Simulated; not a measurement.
# CO on Rh(110): molecular dynamics

Aim: see how the atoms of the slab or sheet move when hot. The start is relaxed first. Runs: 300 steps of 1 fs under a Langevin thermostat at 300 K; 300 steps of 1 fs under a Nosé-Hoover thermostat at 600 K. The slab cell is 2×2, 4 layers thick, and the adsorbate is set down on it by hand.

Program: an electronic-structure code. Level of theory: DFT PBE, plane waves, PAW, scalar-relativistic, no spin polarisation. These are calculated values, not measurements.

## (1) The structure to begin with

The cell holds 18 atoms (CORh16): a = 7.600 Å, b = 5.374 Å, c = 16.031 Å, α = 90.00°, β = 90.00°, γ = 90.00°.

As a file:

```xyz
18
Lattice="7.6000 0.0000 0.0000 0.0000 5.3740 0.0000 0.0000 0.0000 16.0305" Properties=species:S:1:pos:R:3 pbc="T T T"
Rh    1.9000    1.3435    1.0000
Rh    5.7000    1.3435    1.0000
Rh    1.9000    4.0305    1.0000
Rh    5.7000    4.0305    1.0000
Rh    0.0000    0.0000    2.3435
Rh    3.8000    0.0000    2.3435
Rh    0.0000    2.6870    2.3435
Rh    3.8000    2.6870    2.3435
Rh    1.9000    1.3435    3.6870
Rh    5.7000    1.3435    3.6870
Rh    1.9000    4.0305    3.6870
Rh    5.7000    4.0305    3.6870
Rh    0.0000    0.0000    5.0305
Rh    3.8000    0.0000    5.0305
Rh    0.0000    2.6870    5.0305
Rh    3.8000    2.6870    5.0305
C     1.2208    1.8189    6.7005
O     1.2208    1.8189    7.8605
```

## (2) Preparing the start

File input.yaml:

```yaml
accuracy: low
crystal:
  lattice:
    - [7.6, 0.0, 0.0]
    - [0.0, 5.374012, 0.0]
    - [0.0, 0.0, 16.030509]
  atoms:
    - { symbol: Rh, position: [0.25, 0.25, 0.0623811] }
    - { symbol: Rh, position: [0.75, 0.25, 0.0623811] }
    - { symbol: Rh, position: [0.25, 0.75, 0.0623811] }
    - { symbol: Rh, position: [0.75, 0.75, 0.0623811] }
    - { symbol: Rh, position: [0.0, 0.0, 0.1461902] }
    - { symbol: Rh, position: [0.5, 0.0, 0.1461902] }
    - { symbol: Rh, position: [0.0, 0.5, 0.1461902] }
    - { symbol: Rh, position: [0.5, 0.5, 0.1461902] }
    - { symbol: Rh, position: [0.25, 0.25, 0.2299993] }
    - { symbol: Rh, position: [0.75, 0.25, 0.2299993] }
    - { symbol: Rh, position: [0.25, 0.75, 0.2299993] }
    - { symbol: Rh, position: [0.75, 0.75, 0.2299993] }
    - { symbol: Rh, position: [0.0, 0.0, 0.3138084] }
    - { symbol: Rh, position: [0.5, 0.0, 0.3138084] }
    - { symbol: Rh, position: [0.0, 0.5, 0.3138084] }
    - { symbol: Rh, position: [0.5, 0.5, 0.3138084] }
    - { symbol: C, position: [0.1606337, 0.3384596, 0.4179848] }
    - { symbol: O, position: [0.1606337, 0.3384596, 0.4903468] }
basis:
  ecutwfc: 420.0
kpoints:
  mp_grid: { grid: [2, 2, 1] }
hamiltonian:
  xc: pbe
scf:
  occupations: { method: fermi_dirac, width: 0.1 }
  lower_state_search: "off"
relax:
  f_tol: 0.08
  max_steps: 25
  adjacent_minimum: "off"
  constraints: [{ sites: [0, 1, 2, 3] }]
output:
  write_density: true
  write_potential: true
  elf: true
  volumetric_format: npy
```

Launch:

```
$ dft run input.yaml --threads 4 --pin off --max-ram 10240MiB --backend cpu --events-out ev --progress --plain --runs-dir out
```

The log of the run, shortened:

```text
Warning: RAYON_NUM_THREADS=4 ignored (pool sized by the plan → 4); use --threads N
[...]
Pseudopotentials: kind: paw
Pseudopotential: Rh, paw, valence charge 17, recommended cutoff 420 eV (normal), Rh.paw
Pseudopotential: C, paw, valence charge 4, recommended cutoff 420 eV (normal), C.paw
Pseudopotential: O, paw, valence charge 6, recommended cutoff 420 eV (normal), O.paw
Functional definition: PBE
[...]
Crystal: 18 atoms, lattice volume = 654.726 Å³
Basis set: ecut = 420 eV, 12737 PW (Γ), exchange–correlation on 108×72×216 points (8 copies of the dense FFT grid, shifted against one another)
Bands: 170, of which v1, the nominal top of the filled ones, is band 141 counted from 1 (140 counted from 0)
Symmetry: 1 space group operations
Space group: P1 (ITA 1), of the structure as read, at distance tolerance 8.7e-5 Å
k-points: 4
[...]
relax step  10: F+E_penalty+E_count = -103253.77229343 eV  Δ(F+E_penalty+E_count) = -7.896e-3 eV  max|allowed force component| = 1.321e-1 eV/Å  Δτ_max = 0.1539 Å  (9 SCF iters, accepted)
[...]
relax step  11: F+E_penalty+E_count = -103253.77373089 eV  Δ(F+E_penalty+E_count) = -1.437e-3 eV  max|allowed force component| = 5.715e-2 eV/Å  Δτ_max = 0.0979 Å  (8 SCF iters, accepted)
NSCF: frozen V_eff on 4 k-points
[...]
WARN: The output density's exchange-correlation potential varies sharply where the density is thin. Do not read a vacuum level from v_tot or v_xc, or from such a field of the output density. On a cell that repeats whose density bears no net charge and no dipole along the vacuum's axis use [...]
Free energy (F): -103253.773731 eV
[...]
E sigma→0 (E₀):  -103253.251088 eV
Entropy (-TS):   -1.045286 eV (-58.071 meV/atom)
Fermi energy:    4.441483 eV
[...]
[...]
```

## (3) The log goes on: start relaxed

Output, continued:

```text
  E_vpaw       = -4394.057535  (= ΣTr[D̂ρ^β])
  E_aug_tail   = 0.016153  (compensation charges beyond the density's cutoff)
  E_ewald      = 60189.677409
  E_smearing   = -1.045286  (= −TS)
  E_closure    = 0.000000  (closes the sum)
  Σ components = -103253.773731   (vs F -103253.773731, Δ=0.00e0)
--- Forces (eV/Å), atoms counted from 1 ---
  atom   1  Rh     0.07763546    -0.00018456     0.06872110
  atom   2  Rh    -0.06652160     0.00044378     0.06919301
  atom   3  Rh    -0.01244352     0.00240277    -0.07522102
  atom   4  Rh     0.01243361     0.00169993    -0.08226264
  atom   5  Rh     0.00486045     0.00451444     0.00310778
  atom   6  Rh    -0.00413858     0.00572724     0.00185445
  atom   7  Rh     0.00301662    -0.00262416     0.00663438
  atom   8  Rh    -0.00215107     0.00326499    -0.01140447
  atom   9  Rh    -0.00200308    -0.00285606     0.00019851
  atom  10  Rh     0.00545882    -0.00107752     0.00897967
  atom  11  Rh     0.00318216    -0.00448555    -0.00336903
  atom  12  Rh    -0.00648574    -0.00300946     0.00211253
  atom  13  Rh    -0.00209070     0.00853474    -0.02453168
  atom  14  Rh     0.00137780    -0.00344012    -0.02958806
  atom  15  Rh    -0.00535512    -0.00792278    -0.00285492
  atom  16  Rh     0.00355010    -0.00178411     0.05715225
  atom  17  C     -0.00466213    -0.00097575     0.02916937
  atom  18  O     -0.00572413     0.00182922    -0.01781850
  max |Σ_I F_I| component: 7.27e-5 eV/Å
--- Band table (eV) ---
  k-point 0: bands = ["-74.2773", "-74.2278", "-74.2116", "-74.2073", "-74.1503", "-74.1413", "-74.1245", "-74.0973", "-73.7997", "-73.7617", "-73.7182", "-73.7138", "-73.6795", "-73.6780", "-73.6702", "-73.6330", "-42.4396", "-42.4080", "-42.3637", "-42.3632", "-42.3394", "-42.2971", "-42.2744", "-42.2049", "-42.1654", "-42.0914", "-42.0863", "-42.0821", "-42.0771", "-42.0670", "-42.0405", "-42.0335", "-42.0114", "-42.0073", "-41.9633", "-41.9383", "-41.9267", "-41.9136", "-41.8995", "-41.8944", "-41.8684", "-41.8128", "-41.7824", "-41.7823", "-41.7466", "-41.5607", "-41.5556", "-41.5471", "-41.5443", "-41.5292", "-41.5214", "-41.5099", "-41.5096", "-41.4985", "-41.4937", "-41.4928", "-41.4868", "-41.4827", "-41.4764", "-41.4665", "-41.4607", "-41.4584", "-41.4475", "-41.4319", "-18.1126", "-5.0287", "-2.3959", "-2.0402", "-1.6875", "-1.4515", "-1.1014", "-1.0522", "-1.0146", "-0.9623", "-0.8622", "-0.7356", "-0.6646", "-0.6473", "-0.5990", "-0.5112", "-0.0796", "0.0144", "0.1141", "0.2515", "0.2536", "0.5780", "0.8014", "0.8591", "0.8761", "0.8906", "0.8951", "0.9065", "1.1052", "1.1107", "1.1212", "1.2562", "1.2739", "1.3478", "1.3649", "1.4973", "1.5365", "1.6201", "1.6831", "1.9221", "1.9253", "1.9280", "1.9562", "1.9787", "2.0459", "2.1901", "2.2042", "2.2926", "2.3779", "2.4331", "2.4453", "2.9345", "3.0394", "3.1516", "3.2079", "3.2189", "3.2569", "3.3942", "3.4823", "3.5773", "3.5980", "3.6984", "3.7418", "3.7971", "3.8067", "3.9419", "4.0369", "4.0794", "4.1935", "4.2557", "4.3632", "4.3795", "4.4922", "4.5295", "4.5996", "4.6998", "4.7077", "4.7367", "4.7521", "4.9516", "5.0494", "5.0575", "5.0592", "5.0769", "5.1428", "5.1715", "5.1981", "5.2235", "5.3802", "5.3940", "5.4789", "6.0343", "7.1332", "7.2317", "7.4920", "7.6872", "7.7560", "8.0003", "8.1102", "8.1154", "8.1528", "8.3610", "9.2668", "10.0435", "10.2355", "10.8380"]
  k-point 1: bands = ["-74.2551", "-74.2507", "-74.2048", "-74.2003", "-74.1563", "-74.1469", "-74.1125", "-74.1112", "-73.7830", "-73.7784", "-73.7031", "-73.7010", "-73.6942", "-73.6912", "-73.6554", "-73.6479", "-42.3167", "-42.3096", "-42.2773", "-42.2643", "-42.2376", "-42.2356", "-42.2202", "-42.2111", "-42.1670", "-42.1607", "-42.1304", "-42.1255", "-42.1149", "-42.1083", "-42.0494", "-42.0336", "-42.0321", "-42.0072", "-41.9918", "-41.9916", "-41.9590", "-41.9534", "-41.9436", "-41.8723", "-41.8593", "-41.8563", "-41.6780", "-41.6768", "-41.6673", "-41.6630", "-41.6496", "-41.6446", "-41.5529", "-41.5464", "-41.5302", "-41.5298", "-41.5231", "-41.5225", "-41.5073", "-41.5062", "-41.4955", "-41.4895", "-41.4850", "-41.4759", "-41.4615", "-41.4543", "-41.4541", "-41.4470", "-18.1123", "-4.8991", "-2.0306", "-1.8319", "-1.3974", "-1.0693", "-1.0262", "-0.5192", "-0.5089", "0.0042", "0.0129", "0.0277", "0.0412", "0.0562", "0.0693", "0.1434", "0.1502", "0.3636", "0.3783", "0.4308", "0.4513", "0.4522", "0.4648", "0.5411", "0.5444", "0.6147", "0.6252", "0.9380", "0.9542", "0.9760", "1.0898", "1.4936", "1.4979", "1.5178", "1.5365", "1.5406", "1.6086", "1.7257", "1.7649", "1.7905", "1.8344", "1.8432", "1.8557", "2.0547", "2.0582", "2.2494", "2.2747", "2.3162", "2.3293", "2.4164", "2.4313", "2.6108", "2.7150", "2.7252", "2.7347", "2.7478", "2.8239", "2.8395", "2.9434", "2.9441", "2.9979", "3.0412", "3.1954", "3.2025", "3.3865", "3.5019", "3.6089", "3.7822", "3.7919", "3.8142", "3.9183", "3.9560", "3.9643", "4.0002", "4.0496", "4.0762", "4.1509", "4.2330", "4.3113", "4.3270", "4.3375", "4.3841", "4.6641", "4.6949", "4.7404", "4.7565", "5.3171", "5.3708", "5.3858", "5.8206", "5.8353", "5.8500", "6.3853", "6.3965", "7.5641", "7.6295", "7.6426", "8.0093", "8.6408", "8.7273", "9.0665", "9.6247", "9.6729", "9.9558", "10.1949", "10.5380"]
  k-point 2: bands = ["-74.2764", "-74.2278", "-74.2172", "-74.2029", "-74.1505", "-74.1408", "-74.1246", "-74.0973", "-73.7997", "-73.7617", "-73.7166", "-73.7153", "-73.6795", "-73.6780", "-73.6703", "-73.6330", "-42.4268", "-42.3785", "-42.3687", "-42.3613", "-42.3593", "-42.3038", "-42.2296", "-42.2208", "-42.1851", "-42.1786", "-42.1443", "-42.1324", "-42.0471", "-42.0343", "-42.0068", "-41.9950", "-41.9942", "-41.9693", "-41.9548", "-41.9477", "-41.9307", "-41.9108", "-41.8845", "-41.8784", "-41.8684", "-41.8186", "-41.8014", "-41.7914", "-41.7466", "-41.5756", "-41.5651", "-41.5456", "-41.5343", "-41.5273", "-41.5192", "-41.5156", "-41.5039", "-41.5031", "-41.5022", "-41.5005", "-41.4804", "-41.4784", "-41.4760", "-41.4688", "-41.4592", "-41.4527", "-41.4456", "-41.4318", "-18.1126", "-5.0257", "-2.2888", "-1.6881", "-1.6570", "-1.5415", "-1.4376", "-0.8800", "-0.8498", "-0.6910", "-0.6738", "-0.6605", "-0.6343", "-0.4937", "-0.4302", "-0.4258", "-0.4070", "-0.3863", "-0.2885", "-0.1458", "0.0689", "0.0932", "0.2182", "0.4490", "0.4629", "0.4869", "0.6580", "1.1155", "1.1481", "1.3771", "1.3910", "1.4003", "1.4197", "1.4672", "1.6490", "1.8585", "1.9280", "1.9327", "1.9788", "2.0536", "2.1065", "2.1104", "2.1697", "2.2048", "2.2707", "2.2813", "2.2948", "2.5951", "2.6005", "2.6943", "2.7327", "2.7981", "2.9014", "2.9149", "2.9757", "3.0104", "3.0247", "3.3311", "3.3474", "3.3884", "3.4690", "3.5523", "3.5718", "3.7306", "3.8384", "3.8516", "3.9655", "4.0234", "4.1796", "4.2244", "4.2498", "4.2553", "4.2589", "4.2819", "4.3244", "4.4541", "4.4561", "4.4716", "4.5066", "4.5203", "5.0270", "5.0423", "5.0593", "5.1070", "5.1741", "5.1811", "5.2114", "5.2418", "5.2475", "5.8287", "6.5226", "6.8223", "7.0435", "7.5877", "7.6603", "7.6793", "8.0812", "8.0874", "8.3406", "8.5871", "9.0213", "9.5673", "9.5837", "9.5997", "9.6111", "9.9035"]
  k-point 3: bands = ["-74.2547", "-74.2505", "-74.2080", "-74.1976", "-74.1582", "-74.1451", "-74.1125", "-74.1113", "-73.7830", "-73.7784", "-73.7023", "-73.7018", "-73.6938", "-73.6916", "-73.6554", "-73.6479", "-42.3236", "-42.3156", "-42.2837", "-42.2765", "-42.2153", "-42.2095", "-42.2045", "-42.1963", "-42.1908", "-42.1872", "-42.1549", "-42.1339", "-42.0651", "-42.0642", "-42.0626", "-42.0578", "-42.0185", "-42.0097", "-42.0081", "-41.9946", "-41.9730", "-41.9482", "-41.9461", "-41.8767", "-41.8645", "-41.8553", "-41.6826", "-41.6712", "-41.6681", "-41.6566", "-41.6500", "-41.6456", "-41.5524", "-41.5456", "-41.5298", "-41.5256", "-41.5235", "-41.5213", "-41.5114", "-41.5020", "-41.4966", "-41.4908", "-41.4873", "-41.4770", "-41.4606", "-41.4548", "-41.4528", "-41.4472", "-18.1123", "-4.8988", "-2.0302", "-1.8107", "-1.4077", "-0.6512", "-0.6337", "-0.6060", "-0.5758", "-0.1280", "-0.0993", "-0.0986", "-0.0966", "0.0495", "0.0667", "0.0896", "0.1182", "0.2565", "0.2577", "0.2627", "0.2702", "0.5251", "0.5345", "0.5578", "0.5770", "0.8783", "0.8864", "0.8921", "0.9481", "1.1826", "1.1860", "1.2085", "1.2531", "1.5398", "1.5733", "1.5778", "1.6201", "1.6551", "1.6914", "1.6951", "1.7038", "2.0214", "2.0779", "2.0804", "2.0853", "2.1356", "2.1399", "2.1432", "2.1491", "2.5656", "2.5850", "2.6010", "2.6771", "2.7553", "2.7641", "2.8156", "2.8371", "2.8394", "2.8454", "2.8468", "3.1201", "3.1455", "3.1617", "3.1762", "3.1857", "3.2362", "3.3521", "3.3594", "3.7566", "3.7604", "3.8252", "3.8909", "3.9668", "4.0784", "4.1307", "4.1345", "4.3681", "4.3959", "4.4137", "4.4758", "4.5419", "4.5578", "4.7064", "4.7208", "4.7550", "4.7900", "4.8059", "4.8155", "5.3637", "5.6530", "5.7524", "5.7632", "6.9095", "6.9510", "7.8445", "7.9360", "8.0522", "9.1437", "9.2554", "9.5155", "9.6154", "9.8019", "9.9177", "10.2239", "10.2649", "10.7463"]
--- Relaxed structure (11 steps of the walk, 11 accepted, 0 SCFs on fresh bases) ---
  F+E_penalty+E_count = -103253.77373089 eV   max|allowed force component| = 5.715e-2 eV/Å
  atoms:
    - { symbol: Rh, position: [0.25, 0.24999999999999997, 0.06238110000000001] }
    - { symbol: Rh, position: [0.75, 0.24999999999999997, 0.06238110000000001] }
    - { symbol: Rh, position: [0.25, 0.7499999999999999, 0.06238110000000001] }
    - { symbol: Rh, position: [0.75, 0.7499999999999999, 0.06238110000000001] }
    - { symbol: Rh, position: [-8.486449829785078e-5, -0.002097654582021775, 0.13978589333836558] }
    - { symbol: Rh, position: [0.500126845631865, 1.8397200022082133e-5, 0.14064414779210355] }
    - { symbol: Rh, position: [-6.851249130022877e-5, 0.502198289095471, 0.13973427281682668] }
    - { symbol: Rh, position: [0.5001086674710321, 0.4999872602010037, 0.14057721016666333] }
    - { symbol: Rh, position: [0.249028001794557, 0.2501410187014995, 0.2270412916407696] }
    - { symbol: Rh, position: [0.751206342761055, 0.25011224762111134, 0.2271644802420477] }
    - { symbol: Rh, position: [0.25007659044988984, 0.7502982196949236, 0.22708250451718726] }
    - { symbol: Rh, position: [0.7501098979854746, 0.7502434521076883, 0.22711025922196323] }
    - { symbol: Rh, position: [0.0005178230736576954, 0.0017006183366781078, 0.3123510442653288] }
    - { symbol: Rh, position: [0.5000583193211027, 0.00012100420764714172, 0.30667404545485194] }
    - { symbol: Rh, position: [0.0005652063178082718, 0.49856963593740194, 0.31220400427626965] }
    - { symbol: Rh, position: [0.5000310082179702, 0.50045169590066, 0.30624971342531676] }
    - { symbol: C, position: [0.004868766787731237, 0.2504320157904292, 0.40451313930067007] }
    - { symbol: O, position: [0.008848928756542593, 0.25032146097270214, 0.4780540038997428] }
```

Run time: 70 s. Hardware: 4 threads of Intel Xeon Platinum 8259CL at 2.50GHz (Skylake/Cascade Lake), shared host; peak memory 2.2 GiB.

Relaxation path:

```csv
step,energy from step 1 (eV/cell),largest force component (eV/Å)
1,0.0000,1.6324
2,-0.5457,2.1230
3,-0.8843,3.1466
4,-1.0039,2.1597
5,-1.1102,0.5609
6,-1.1683,0.3114
7,-1.2240,0.3019
8,-1.2716,0.1788
9,-1.2896,0.0841
10,-1.2975,0.1321
11,-1.2989,0.0572
```

Step 1 is the start. 4 atoms are held fixed.


## (4) Run 1

300 steps of 1 fs under a Langevin thermostat at 300 K, from the relaxed start.

File input.yaml:

```yaml
accuracy: low
crystal:
  lattice:
    - [7.6, 0.0, 0.0]
    - [0.0, 5.374012, 0.0]
    - [0.0, 0.0, 16.030509]
  atoms:
    - { symbol: Rh, position: [0.25, 0.25, 0.0623811] }
    - { symbol: Rh, position: [0.75, 0.25, 0.0623811] }
    - { symbol: Rh, position: [0.25, 0.75, 0.0623811] }
    - { symbol: Rh, position: [0.75, 0.75, 0.0623811] }
    - { symbol: Rh, position: [-8.486e-05, -0.00209765, 0.13978589] }
    - { symbol: Rh, position: [0.50012685, 1.84e-05, 0.14064415] }
    - { symbol: Rh, position: [-6.851e-05, 0.50219829, 0.13973427] }
    - { symbol: Rh, position: [0.50010867, 0.49998726, 0.14057721] }
    - { symbol: Rh, position: [0.249028, 0.25014102, 0.22704129] }
    - { symbol: Rh, position: [0.75120634, 0.25011225, 0.22716448] }
    - { symbol: Rh, position: [0.25007659, 0.75029822, 0.2270825] }
    - { symbol: Rh, position: [0.7501099, 0.75024345, 0.22711026] }
    - { symbol: Rh, position: [0.00051782, 0.00170062, 0.31235104] }
    - { symbol: Rh, position: [0.50005832, 0.000121, 0.30667405] }
    - { symbol: Rh, position: [0.00056521, 0.49856964, 0.312204] }
    - { symbol: Rh, position: [0.50003101, 0.5004517, 0.30624971] }
    - { symbol: C, position: [0.00486877, 0.25043202, 0.40451314] }
    - { symbol: O, position: [0.00884893, 0.25032146, 0.478054] }
basis:
  ecutwfc: 420.0
kpoints:
  mp_grid: { grid: [2, 2, 1] }
hamiltonian:
  xc: pbe
scf:
  occupations: { method: fermi_dirac, width: 0.1 }
  lower_state_search: "off"
md:
  timestep: 1
  n_steps: 300
  ensemble: nvt_langevin
  temperature: 300.0
  initial_velocities: maxwell_boltzmann
  seed: 694710
  friction: 0.05
  constraints: [{ sites: [0, 1, 2, 3] }]
```

Launch:

```
$ dft run input.yaml --threads 4 --pin off --max-ram 10240MiB --backend cpu --events-out ev --progress --plain --runs-dir out
```

The log of the run, shortened:

```text
Warning: md: disabling space-group detection — thermal motion breaks the input geometry's symmetry, so no spatial operation reduces the k-mesh or symmetrises the density; time reversal is kept, so that k and −k are solved as one point where they differ and the mesh holds both, and exact [...]
Warning: RAYON_NUM_THREADS=4 ignored (pool sized by the plan → 4); use --threads N
[...]
[... 3 set-up lines as earlier in the session ...]
[...]
md step    11: t =    11.00 fs  T =   362.3 K  F+E_penalty+E_count = -103253.66624616 eV  E_kin = 0.655722 eV  (7 SCF iters)
[...]
md step    22: t =    22.00 fs  T =   333.0 K  F+E_penalty+E_count = -103253.47430291 eV  E_kin = 0.602520 eV  (6 SCF iters)
[...]
md step    33: t =    33.00 fs  T =   277.4 K  F+E_penalty+E_count = -103253.36856036 eV  E_kin = 0.502065 eV  (6 SCF iters)
[...]
md step    43: t =    43.00 fs  T =   341.2 K  F+E_penalty+E_count = -103253.39448686 eV  E_kin = 0.617409 eV  (6 SCF iters)
md step    44: t =    44.00 fs  T =   321.7 K  F+E_penalty+E_count = -103253.39299597 eV  E_kin = 0.582211 eV  (6 SCF iters)
```

(Continued in part 2 of 3.)
